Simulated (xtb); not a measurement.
**C2H10N2Si (SiH2(NHMe)2): GFN2-xTB**

Aim: the vertical ionisation energy of C2H10N2Si (SiH2(NHMe)2) at GFN2-xTB, from 2 runs. 

The calculation is run with xtb 6.7.1.

9 further runs of the same task are left out: 9 set aside as unsound or not needed.

### 1 Starting point

C2H10N2Si has 15 atoms, charge 0, and is taken as a singlet. SMILES: `[H][Si]([H])(NC)NC`. The shape is that of a GFN2-xTB optimisation. This is one conformer, not always the lowest.

Bond lengths: Si1–N4 1.719 Å, N4–C5 1.441 Å, Si1–N10 1.721 Å, N10–C11 1.444 Å, Si1–H2 1.471 Å, Si1–H3 1.470 Å, N4–H6 1.010 Å, C5–H7 1.092 Å, C5–H8 1.088 Å, C5–H9 1.097 Å, N10–H12 1.008 Å, C11–H13 1.097 Å, C11–H14 1.087 Å, C11–H15 1.093 Å. Some angles: Si1–N4–C5 122.9°, N4–Si1–N10 104.0°, Si1–N10–C11 123.4°, Si1–N4–H6 116.5°, C5–N4–H6 111.6°, H2–Si1–N4 104.3°, H2–Si1–N10 117.7°, H3–Si1–N4 118.1°, H3–Si1–N10 103.3°, N4–C5–H7 110.3°.

### 2 Energy and forces at GFN2-xTB

The input, coord:

```
$coord
      1.889593843797     -0.409484753945      0.005253438626  si
      2.716178947970     -0.244379382437      2.654441595478  h
      4.099912005466     -0.452362639713     -1.678152387713  h
     -0.238218875270      2.023537631511     -0.323804571455  n
      0.375979909756      4.614767888120      0.245210861931  c
     -1.455826109150      1.896075604405     -1.787850989247  h
     -1.343349610213      5.686941799449      0.639993546627  h
      1.575729231758      4.660083520588      1.913763440931  h
      1.391235270211      5.555964881751     -1.297259190033  h
      0.214257148010     -3.047240067743     -0.894671936443  n
     -2.143950980172     -3.792245695115      0.256757088553  c
      1.248863303981     -4.567940474752     -1.389761283834  h
     -1.870602096245     -4.933980425092      1.964956121647  h
     -3.188345917469     -2.099901464207      0.773597183638  h
     -3.271474969691     -4.889855320082     -1.082435124186  h
$end
```

Command:

```
$ xtb coord --grad --gfn 2 > run.log 2> xtb.err
```

Standard output:

```text
* xtb version 6.7.1
[...]
          :  # basis functions                  36          :
[...]
          :  # electrons                        32          :
[...]
          :  Hamiltonian                  GFN2-xTB          :
[...]
          :  net charge                          0          :
          :  unpaired electrons                  0          :
[...]
   *** convergence criteria satisfied after 12 iterations ***
[...]
         ::                     SUMMARY                     ::
         :::::::::::::::::::::::::::::::::::::::::::::::::::::
         :: total energy             -16.984575942299 Eh    ::
         :: gradient norm              0.000582055429 Eh/a0 ::
         :: HOMO-LUMO gap              5.674008246661 eV    ::
         ::.................................................::
         :: SCC energy               -17.196107945776 Eh    ::
         :: -> isotropic ES            0.031785564941 Eh    ::
         :: -> anisotropic ES          0.008668667057 Eh    ::
         :: -> anisotropic XC          0.007409529964 Eh    ::
         :: -> dispersion             -0.008622911194 Eh    ::
         :: repulsion energy           0.211532003477 Eh    ::
         :: add. restraining           0.000000000000 Eh    ::
         :: total charge              -0.000000000000 e     ::
         :::::::::::::::::::::::::::::::::::::::::::::::::::::
[...]
        16        2.0000           -0.3529269              -9.6036 (HOMO)
        17                         -0.1444109              -3.9296 (LUMO)
[...]
     #   Z          covCN         q      C6AA      α(0)
     1  14 si       3.543     0.484    99.588    19.232
     2   1 h        0.916    -0.097     5.456     3.653
     3   1 h        0.916    -0.109     5.904     3.800
     4   7 n        2.588    -0.328    28.451     7.922
     5   6 c        3.716    -0.023    21.115     6.564
     6   1 h        0.861     0.145     1.438     1.878
     7   1 h        0.924     0.033     2.548     2.496
     8   1 h        0.925     0.031     2.568     2.506
     9   1 h        0.924     0.014     2.822     2.627
    10   7 n        2.588    -0.340    28.754     7.964
    11   6 c        3.713    -0.023    21.114     6.566
    12   1 h        0.861     0.127     1.567     1.961
    13   1 h        0.924     0.015     2.807     2.620
    14   1 h        0.925     0.041     2.438     2.442
[...]
     #   Z sym  total        # sym  WBO       # sym  WBO       # sym  WBO
 ---------------------------------------------------------------------------
     1  14 si   3.945 --     4 n    1.111    10 n    1.087     2 h    0.877
                             3 h    0.872
     2   1 h    0.991 --     1 si   0.877
     3   1 h    0.988 --     1 si   0.872
     4   7 n    3.247 --     1 si   1.111     5 c    1.047     6 h    0.962
     5   6 c    3.986 --     4 n    1.047     8 h    0.992     7 h    0.982
                             9 h    0.980
     6   1 h    0.979 --     4 n    0.962
     7   1 h    0.999 --     5 c    0.982
     8   1 h    0.999 --     5 c    0.992
     9   1 h    1.000 --     5 c    0.980
    10   7 n    3.233 --     1 si   1.087    11 c    1.043    12 h    0.977
    11   6 c    3.985 --    10 n    1.043    14 h    0.990    15 h    0.982
[...]
molecular dipole:
                 x           y           z       tot (Debye)
 q only:       -0.031       0.026      -0.016
   full:       -0.134      -0.021      -0.093       0.418
molecular quadrupole (traceless):
[...]
          | TOTAL ENERGY              -16.984575942299 Eh   |
          | GRADIENT NORM               0.000582055429 Eh/α |
          | HOMO-LUMO GAP               5.674008246661 eV   |
           -------------------------------------------------
[...]
```

Standard error:

```text
normal termination of xtb
```

Run time: 0.029 s. Hardware: 1 thread of Intel Xeon 6975P-C (Granite Rapids), shared host.

### 3 The doublet cation, same level

The input, struc.xyz:

```xyz
15

Si     0.999930    -0.216690     0.002780
H      1.437340    -0.129320     1.404670
H      2.169580    -0.239380    -0.888040
N     -0.126060     1.070810    -0.171350
C      0.198960     2.442030     0.129760
H     -0.770390     1.003360    -0.946090
H     -0.710870     3.009400     0.338670
H      0.833840     2.466010     1.012720
H      0.736210     2.940090    -0.686480
N      0.113380    -1.612530    -0.473440
C     -1.134530    -2.006770     0.135870
H      0.660870    -2.417250    -0.735430
H     -0.989880    -2.610950     1.039810
H     -1.687200    -1.111220     0.409370
H     -1.731190    -2.587600    -0.572800
```

Command:

```
$ xtb struc.xyz --gfn 2 --chrg 1 --uhf 1 --grad | tee xtb.out
```

Standard output, shortened:

```text
* xtb version 6.7.1
[...]
          :  # basis functions                  36          :
[...]
          :  # electrons                        31          :
[...]
          :  Hamiltonian                  GFN2-xTB          :
[...]
          :  net charge                          1          :
          :  unpaired electrons                  1          :
[...]
   *** convergence criteria satisfied after 18 iterations ***
[...]
         ::                     SUMMARY                     ::
         :::::::::::::::::::::::::::::::::::::::::::::::::::::
         :: total energy             -16.518875555381 Eh    ::
         :: gradient norm              0.045805840275 Eh/a0 ::
         :: HOMO-LUMO gap              6.008953059249 eV    ::
         ::.................................................::
         :: SCC energy               -16.730407558863 Eh    ::
         :: -> isotropic ES            0.099812524024 Eh    ::
         :: -> anisotropic ES         -0.004639228171 Eh    ::
         :: -> anisotropic XC          0.007610275062 Eh    ::
         :: -> dispersion             -0.007076201230 Eh    ::
         :: repulsion energy           0.211532003483 Eh    ::
         :: add. restraining           0.000000000000 Eh    ::
         :: total charge               1.000000000000 e     ::
         :::::::::::::::::::::::::::::::::::::::::::::::::::::
[...]
        16        1.2328           -0.5724422             -15.5769 (HOMO)
        17                         -0.3516172              -9.5680 (LUMO)
[...]
molecular dipole:
                 x           y           z       tot (Debye)
 q only:        0.291      -0.155      -0.145
   full:        0.171      -0.246      -0.288       1.057
molecular quadrupole (traceless):
[...]
          | TOTAL ENERGY              -16.518875555381 Eh   |
          | GRADIENT NORM               0.045805840275 Eh/α |
          | HOMO-LUMO GAP               6.008953059249 eV   |
           -------------------------------------------------
[...]
```

Standard error:

```text
normal termination of xtb
```

Run time: 0.029 s. Hardware: 1 thread of Intel Xeon 6975P-C (Granite Rapids), shared host.

### 4 Summary of results

At GFN2-xTB:

| quantity | value |
| --- | --- |
| singlet C2H10N2Si: total energy | -16.98458 Eh |
| singlet C2H10N2Si: dipole moment | 0.42 D |
| singlet C2H10N2Si: HOMO energy | -9.60 eV |
| singlet C2H10N2Si: LUMO energy | -3.93 eV |
| singlet C2H10N2Si: HOMO–LUMO gap | 5.67 eV |
| singlet C2H10N2Si: dispersion energy | -22.64 kJ/mol |
| singlet C2H10N2Si: largest force on an atom | 0.017 eV/Å |
| singlet C2H10N2Si: mean polarisability (D4 model) | 74.8 bohr³ |
| doublet cation: total energy | -16.51888 Eh |
| doublet cation: HOMO energy (partly filled) | -15.58 eV |
| doublet cation: LUMO energy | -9.57 eV |
| doublet cation: dispersion energy | -18.58 kJ/mol |
| doublet cation: largest force on an atom | 1.287 eV/Å |
| doublet cation: mean polarisability (D4 model) | 68.7 bohr³ |
| vertical ionisation energy (to the doublet cation) | 12.672 eV |

The vertical ionisation energy comes to 12.67 eV (292 kcal/mol). No empirical shift is applied, and without it xTB methods put this difference several eV too high. Mulliken charges (singlet C2H10N2Si) run from -0.34 on N10 to +0.48 on Si1. Mulliken charges (doublet cation) run from -0.22 on N10 to +0.52 on Si1.
